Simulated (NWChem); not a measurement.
# the pair BN2H5···BNH4, step by step

Wanted: the energy (singlet B2N3H9, MP2/6-31G*), then a single-point energy (singlet BN2H5, MP2/6-31G*), then a single-point energy (singlet BNH4, MP2/6-31G*), then the energy (singlet BN2H5, MP2/6-31G*), then the energy (singlet BNH4, MP2/6-31G*) of B2H9N3 and its partners. 

Program for the calculation: NWChem 7.3.0.

**1. The structure to begin with**

The species is B2N3H9 (14 atoms), meant as a singlet with charge 0. The two molecules were placed rigidly side by side, at 1 times their contact distance; the pair isn't optimised.

Bond lengths: N1–B2 1.409 Å, B2–N3 1.409 Å, B9–N10 1.385 Å, N1–H4 1.005 Å, N1–H5 1.002 Å, B2–H6 1.200 Å, N3–H7 1.003 Å, N3–H8 1.005 Å, B9–H11 1.197 Å, B9–H12 1.197 Å, N10–H13 1.006 Å, N10–H14 1.006 Å. Some angles: N1–B2–N3 122.9°, N1–B2–H6 118.5°, N3–B2–H6 118.5°, B2–N1–H4 124.5°, B2–N1–H5 121.9°, B2–N3–H7 121.9°, B2–N3–H8 124.5°, B9–N10–H13 123.2°, B9–N10–H14 123.2°, N10–B9–H11 119.0°.

**2. A single-point energy at MP2/6-31G(d) (spherical functions) (run 1)**

Input file sp.nw:

```
start sp
memory total 2200 mb

geometry units au noautosym nocenter noautoz
  N     -1.85667481     0.98955509    -1.08492956
  B      0.34523407     0.74407966     0.39208038
  N      1.58111495    -1.58368498     0.77172635
  H     -2.71801198    -0.44852650    -1.97744721
  H     -2.71253178     2.66082887    -1.33550725
  H      1.20600432     2.59979072     1.36999475
  H      3.14675305    -1.72465855     1.82902812
  H      1.00814999    -3.23738431     0.03511111
  B      6.43918508     2.74894680     5.54387063
  N      7.42696382     5.02325109     4.70649519
  H      5.98863658     2.49324796     7.74587400
  H      6.06192015     1.09825213     4.04393832
  H      7.84952548     5.36793713     2.88557400
  H      7.79056602     6.48901716     5.86051314
end

basis "ao basis" spherical bse
  * library 6-31G*
end

scf
  thresh 1e-08
  maxiter 80
  print low
end

mp2
  freeze core 5
  tight
end

task mp2 energy
```

On the command line:

```bash
$ nwchem sp.nw > sp.out
```

Output:

```text
[...]
  functions       =    88
[...]
  wavefunction    = RHF
[...]
         Total SCF energy =   -218.054699018021
      One-electron energy =   -575.030338690916
      Two-electron energy =    215.692486799198
 Nuclear repulsion energy =    141.283152873697
        Time for solution =      6.3s
[...]
          Total MP2 energy          -218.695506002644
[...]
```

It took 8.4 s on 1 thread of AMD EPYC 9R45 (Zen 5), shared host; peak memory 0.24 GiB.

**3. BN2H5: the energy at MP2/6-31G(d) (spherical functions) (run 2)**

Input file geom.nw:

```
start geom
memory stack 880 mb heap 220 mb global 1100 mb
charge 0
geometry units angstrom noautosym nocenter noautoz
  N     -0.982510     0.523650    -0.574120
  B      0.182690     0.393750     0.207480
  N      0.836690    -0.838050     0.408380
  H     -1.438310    -0.237350    -1.046420
  H     -1.435410     1.408050    -0.706720
  H      0.638190     1.375750     0.724970
  H      1.665190    -0.912650     0.967880
  H      0.533490    -1.713150     0.018580
end
basis "ao basis" spherical bse
  * library 6-31G*
end
scf
  thresh 1e-08
  maxiter 80
  noprint "final vectors analysis"
end
mp2
  freeze core 3
  tight
end
task mp2
```

On the command line:

```bash
$ nwchem geom.nw > geom.out
```

Output:

```text
[...]
  functions       =    52
[...]
  wavefunction    = RHF
[...]
         Total SCF energy =   -136.566639426520
      One-electron energy =   -321.289809943473
      Two-electron energy =    115.870556693551
 Nuclear repulsion energy =     68.852613823402
        Time for solution =      1.7s
[...]
          Total MP2 energy          -136.966338699167
[...]
```

It took 2.5 s on 1 thread of AMD EPYC 9R45 (Zen 5), shared host; peak memory 0.12 GiB.

**4. BNH4: the energy at MP2/6-31G(d) (spherical functions) (run 3)**

Input file bh4n.nw:

```
start bh4n
memory stack 880 mb heap 220 mb global 1100 mb
charge 0

geometry units angstrom noautosym nocenter noautoz
  B     3.407470    1.454680    2.933690
  N     3.930180    2.658190    2.490570
  H     3.169050    1.319370    4.098940
  H     3.207830    0.581170    2.139960
  H     4.153790    2.840590    1.526980
  H     4.122590    3.433840    3.101250
end

basis spherical bse
  * library 6-31G*
end

scf
  thresh 1e-08
  maxiter 80
  print low
end

mp2
  freeze core 2
  tight
end

task mp2
```

On the command line:

```bash
$ nwchem bh4n.nw > bh4n.out
```

Output:

```text
[...]
  functions       =    36
[...]
  wavefunction    = RHF
[...]
         Total SCF energy =    -81.487832760566
      One-electron energy =   -173.367902015369
      Two-electron energy =     59.563943124419
 Nuclear repulsion energy =     32.316126130384
        Time for solution =      0.5s
[...]
          Total MP2 energy           -81.727908256482
[...]
```

Wall time 1.2 s (1 thread of AMD EPYC 9R45 (Zen 5), shared host); peak memory 0.11 GiB.

**5. BN2H5 among ghost functions: the energy at MP2/6-31G(d) (spherical functions, with ghost functions) (run 4)**

Input file nw.nw:

```
start nw
title "BH5N2 mp2"
memory stack 880 mb heap 220 mb global 1100 mb

geometry units au noautosym nocenter noautoz
  N   -1.85667481   0.98955509  -1.08492956
  B    0.34523407   0.74407966   0.39208038
  N    1.58111495  -1.58368498   0.77172635
  H   -2.71801198  -0.44852650  -1.97744721
  H   -2.71253178   2.66082887  -1.33550725
  H    1.20600432   2.59979072   1.36999475
  H    3.14675305  -1.72465855   1.82902812
  H    1.00814999  -3.23738431   0.03511111
  bqB      6.439185     2.748947     5.543871
  bqN      7.426964     5.023251     4.706495
  bqH      5.988637     2.493248     7.745874
  bqH      6.061920     1.098252     4.043938
  bqH      7.849525     5.367937     2.885574
  bqH      7.790566     6.489017     5.860513
end

basis spherical bse
  N library 6-31G*
  B library 6-31G*
  H library 6-31G*
  bqB library B 6-31G*
  bqN library N 6-31G*
  bqH library H 6-31G*
end

scf
  thresh 1e-08
  maxiter 80
  print low
end

mp2
  freeze core 3
  tight
end

task mp2
```

On the command line:

```bash
$ nwchem nw.nw > nw.out
```

Output:

```text
[...]
  functions       =    88
[...]
  wavefunction    = RHF
[...]
         Total SCF energy =   -136.566854717886
      One-electron energy =   -321.286175100586
      Two-electron energy =    115.866711524598
 Nuclear repulsion energy =     68.852608858102
        Time for solution =      5.3s
[...]
          Total MP2 energy          -136.966692166062
[...]
```

Wall time 7.2 s (1 thread of AMD EPYC 9R45 (Zen 5), shared host); peak memory 0.2 GiB.

**6. BNH4 among ghost functions: the energy at MP2/6-31G(d) (spherical functions, with ghost functions) (run 5)**

Input file mol.nw:

```
start mol
title "BH4N mp2"
memory 2200 mb

geometry units angstroms noautosym nocenter noautoz
B      3.407470     1.454680     2.933690
N      3.930180     2.658190     2.490570
H      3.169050     1.319370     4.098940
H      3.207830     0.581170     2.139960
H      4.153790     2.840590     1.526980
H      4.122590     3.433840     3.101250
bqN     -0.982510     0.523650    -0.574120
bqB      0.182690     0.393750     0.207480
bqN      0.836690    -0.838050     0.408380
bqH     -1.438310    -0.237350    -1.046420
bqH     -1.435410     1.408050    -0.706720
bqH      0.638190     1.375750     0.724970
bqH      1.665190    -0.912650     0.967880
bqH      0.533490    -1.713150     0.018580
end

basis "ao basis" spherical bse
B library 6-31G*
N library 6-31G*
H library 6-31G*
bqN library N 6-31G*
bqB library B 6-31G*
bqH library H 6-31G*
end

scf
thresh 1e-08
maxiter 80
print low
end

mp2
freeze core 2
tight
end

task mp2 energy
```

On the command line:

```bash
$ nwchem mol.nw > mol.out
```

Output:

```text
[...]
  functions       =    88
[...]
  wavefunction    = RHF
[...]
         Total SCF energy =    -81.488034429229
      One-electron energy =   -173.362448099682
      Two-electron energy =     59.558287540069
 Nuclear repulsion energy =     32.316126130384
        Time for solution =      4.3s
[...]
          Total MP2 energy           -81.728303667877
[...]
```

Wall time 6 s (1 thread of AMD EPYC 9R45 (Zen 5), shared host); peak memory 0.17 GiB.

**7. What came out**

| quantity | value |
| --- | --- |
| run 1, MP2/6-31G*: total energy | -218.69551 Eh |
| run 1, MP2/6-31G*: correlation energy (5 core orbitals frozen) | -640.8 mEh |
| BN2H5: total energy | -136.96634 Eh |
| BN2H5: correlation energy (3 core orbitals frozen) | -399.7 mEh |
| BNH4: total energy | -81.72791 Eh |
| BNH4: correlation energy (2 core orbitals frozen) | -240.1 mEh |
| BN2H5 among ghost functions: total energy | -136.96669 Eh |
| BN2H5 among ghost functions: correlation energy (3 core orbitals frozen) | -399.8 mEh |
| BNH4 among ghost functions: total energy | -81.72830 Eh |
| BNH4 among ghost functions: correlation energy (2 core orbitals frozen) | -240.3 mEh |
| interaction energy of the rigid parts BN2H5 and BNH4 (parts in their own basis; closest atoms 2.45 Å apart) | -0.034 eV |
| interaction energy of the rigid parts BN2H5 and BNH4 (parts in the whole basis, counterpoise; closest atoms 2.45 Å apart) | -0.014 eV |

**Reading.** The interaction energy of the rigid parts BN2H5 and BNH4 (parts in their own basis; closest atoms 2.45 Å apart) is −0.03 eV (−3.3 kJ/mol): the parts attract. Without counterpoise this holds the superposition error of the basis. The interaction energy of the rigid parts BN2H5 and BNH4 (parts in the whole basis, counterpoise; closest atoms 2.45 Å apart) is −0.01 eV (−1.3 kJ/mol). The basis-set superposition error is 2.0 kJ/mol. Mulliken charges (BN2H5) run from -0.96 on N1 to +0.56 on B2.
